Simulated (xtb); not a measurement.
**C2H8AlNSi (SMILES [CH3][AlH2-][N+]#C[SiH3]) at GFN1-xTB**

What is the vertical ionisation energy of C2H8AlNSi at GFN1-xTB? 

Program for the calculation: xtb 6.7.1.

21 further runs of the same task are left out: 21 set aside as unsound or not needed.

## 1. Starting point

C2H8AlNSi: 13 atoms, total charge 0, spin state singlet. As SMILES, `[CH3][AlH2-][N+]#C[SiH3]`. Geometry: a GFN2-xTB relaxation, a rough one for these elements and not checked as a minimum.

Bond lengths: C1–Al2 1.996 Å, Al2–N3 1.980 Å, N3–C4 1.149 Å, C4–Si5 1.878 Å, C1–H6 1.098 Å, C1–H7 1.097 Å, C1–H8 1.098 Å, Al2–H9 1.573 Å, Al2–H10 1.573 Å, Si5–H11 1.461 Å, Si5–H12 1.458 Å, Si5–H13 1.460 Å. Some angles: C1–Al2–N3 111.8°, Al2–N3–C4 149.2°, N3–C4–Si5 179.1°, C1–Al2–H9 120.0°, C1–Al2–H10 120.1°, N3–Al2–H9 91.1°, N3–Al2–H10 91.4°, Al2–C1–H6 111.7°, Al2–C1–H7 115.2°, Al2–C1–H8 111.4°.

## 2. Energy and forces at GFN1-xTB

The input, .CHRG:

```
0
```

The input, .UHF:

```
0
```

The input, mol.xyz:

```xyz
13
C2H8AlNSi
C     -0.750020     2.878520     0.435920
Al    -0.014970     1.146380     1.100790
N     -0.004220    -0.238880    -0.314260
C      0.219450    -1.319270    -0.636660
Si     0.597570    -3.089300    -1.136900
H     -1.683950     3.146510     0.947510
H     -0.974520     2.909710    -0.637900
H     -0.053870     3.707210     0.621570
H     -0.886290     0.227590     2.034570
H      1.532510     0.982270     1.327910
H     -0.537440    -3.496900    -1.961630
H      0.708400    -3.841660     0.107060
H      1.847360    -3.012170    -1.887990
```

Run with:

```sh
xtb mol.xyz --grad --gfn 1 --parallel 1 > xtb.out 2> xtb.err
```

The log of the run:

```text
* xtb version 6.7.1
[...]
          :  # basis functions                  48          :
[...]
          :  # electrons                        28          :
[...]
          :  Hamiltonian                  GFN1-xTB          :
[...]
          :  net charge                          0          :
          :  unpaired electrons                  0          :
[...]
   *** convergence criteria satisfied after 11 iterations ***
[...]
         ::                     SUMMARY                     ::
         :::::::::::::::::::::::::::::::::::::::::::::::::::::
         :: total energy             -14.842730853578 Eh    ::
         :: gradient norm              0.049383566386 Eh/a0 ::
         :: HOMO-LUMO gap              2.047168155633 eV    ::
         ::.................................................::
         :: SCC energy               -15.038200712029 Eh    ::
         :: -> electrostatic           0.020396908370 Eh    ::
         :: repulsion energy           0.199561191477 Eh    ::
         :: dispersion energy         -0.004091333026 Eh    ::
         :: halogen bond corr.         0.000000000000 Eh    ::
         :: add. restraining           0.000000000000 Eh    ::
         :: total charge              -0.000000000000 e     ::
         :::::::::::::::::::::::::::::::::::::::::::::::::::::
[...]
        14        2.0000           -0.3928243             -10.6893 (HOMO)
        15                         -0.3175922              -8.6421 (LUMO)
[...]
     #   Z sym  total        # sym  WBO       # sym  WBO       # sym  WBO
 ---------------------------------------------------------------------------
     1   6      3.901 --     2      0.947     7      0.944     8      0.942
                             6      0.941
     2  13      3.280 --     1      0.947    10      0.832     9      0.831
                             3      0.474
     3   7      3.362 --     4      2.696     2      0.474     5      0.135
     4   6      3.843 --     3      2.696     5      0.988
     5  14      3.919 --     4      0.988    11      0.924    13      0.924
                            12      0.923     3      0.135
     6   1      1.000 --     1      0.941
     7   1      0.999 --     1      0.944
     8   1      1.000 --     1      0.942
     9   1      0.972 --     2      0.831
    10   1      0.972 --     2      0.832
[...]
          | TOTAL ENERGY              -14.842730853578 Eh   |
          | GRADIENT NORM               0.049383566386 Eh/α |
          | HOMO-LUMO GAP               2.047168155633 eV   |
           -------------------------------------------------
[...]
```

Standard error:

```text
normal termination of xtb
```

Wall time 0.042 s (1 thread of Arm Neoverse N1, shared host).

## 3. The doublet cation, same level

The input, input.inp:

```
$chrg 1
$spin 1
$end
```

The input, input.xyz:

```xyz
13
C2H8AlNSi
C     -0.750020     2.878520     0.435920
Al    -0.014970     1.146380     1.100790
N     -0.004220    -0.238880    -0.314260
C      0.219450    -1.319270    -0.636660
Si     0.597570    -3.089300    -1.136900
H     -1.683950     3.146510     0.947510
H     -0.974520     2.909710    -0.637900
H     -0.053870     3.707210     0.621570
H     -0.886290     0.227590     2.034570
H      1.532510     0.982270     1.327910
H     -0.537440    -3.496900    -1.961630
H      0.708400    -3.841660     0.107060
H      1.847360    -3.012170    -1.887990
```

Run with:

```sh
xtb input.xyz --input input.inp --grad --gfn 1 | tee out.txt
```

The log of the run:

```text
* xtb version 6.7.1
[...]
          :  # basis functions                  48          :
[...]
          :  # electrons                        27          :
[...]
          :  Hamiltonian                  GFN1-xTB          :
[...]
          :  net charge                          1          :
          :  unpaired electrons                  1          :
[...]
   *** convergence criteria satisfied after 17 iterations ***
[...]
         ::                     SUMMARY                     ::
         :::::::::::::::::::::::::::::::::::::::::::::::::::::
         :: total energy             -14.340338784603 Eh    ::
         :: gradient norm              0.061337256543 Eh/a0 ::
         :: HOMO-LUMO gap              3.785070475647 eV    ::
         ::.................................................::
         :: SCC energy               -14.535808643055 Eh    ::
         :: -> electrostatic           0.093487564158 Eh    ::
         :: repulsion energy           0.199561191477 Eh    ::
         :: dispersion energy         -0.004091333026 Eh    ::
         :: halogen bond corr.         0.000000000000 Eh    ::
         :: add. restraining           0.000000000000 Eh    ::
         :: total charge               1.000000000000 e     ::
         :::::::::::::::::::::::::::::::::::::::::::::::::::::
[...]
        14        1.1771           -0.6089807             -16.5712 (HOMO)
        15                         -0.4698819             -12.7861 (LUMO)
[...]
     #   Z sym  total        # sym  WBO       # sym  WBO       # sym  WBO
 ---------------------------------------------------------------------------
     1   6      3.625 --     7      0.931     8      0.931     6      0.930
                             2      0.733
     2  13      2.981 --     1      0.733    10      0.732     9      0.732
                             3      0.552
     3   7      3.395 --     4      2.677     2      0.552     5      0.110
     4   6      3.741 --     3      2.677     5      0.903
     5  14      3.759 --    13      0.908    11      0.906    12      0.904
                             4      0.903     3      0.110
     6   1      0.984 --     1      0.930
     7   1      0.983 --     1      0.931
     8   1      0.984 --     1      0.931
     9   1      0.852 --     2      0.732
    10   1      0.852 --     2      0.732
[...]
          | TOTAL ENERGY              -14.340338784603 Eh   |
          | GRADIENT NORM               0.061337256543 Eh/α |
          | HOMO-LUMO GAP               3.785070475647 eV   |
           -------------------------------------------------
[...]
```

Standard error:

```text
normal termination of xtb
```

It took 0.048 s on 1 thread of Arm Neoverse N1, shared host.

## 4. Outcome

Level: GFN1-xTB.

| quantity | value |
| --- | --- |
| singlet C2H8AlNSi: total energy | -14.84273 Eh |
| singlet C2H8AlNSi: dipole moment | 5.68 D |
| singlet C2H8AlNSi: HOMO energy | -10.69 eV |
| singlet C2H8AlNSi: LUMO energy | -8.64 eV |
| singlet C2H8AlNSi: HOMO–LUMO gap | 2.05 eV |
| singlet C2H8AlNSi: dispersion energy | -10.74 kJ/mol |
| singlet C2H8AlNSi: largest force on an atom | 1.993 eV/Å |
| doublet cation: total energy | -14.34034 Eh |
| doublet cation: HOMO energy (partly filled) | -16.57 eV |
| doublet cation: LUMO energy | -12.79 eV |
| doublet cation: dispersion energy | -10.74 kJ/mol |
| doublet cation: largest force on an atom | 1.817 eV/Å |
| vertical ionisation energy (to the doublet cation) | 13.671 eV |

Removing an electron at fixed nuclei costs 13.67 eV (315 kcal/mol). The largest force (singlet C2H8AlNSi) is 1.99 eV/Å: the shape isn't a stationary point for this species at this level. xTB total energies overstate such differences by several eV unless an empirical shift is taken off; none is applied here. Mulliken charges (doublet cation) run from -0.15 on N3 to +0.45 on Al2.
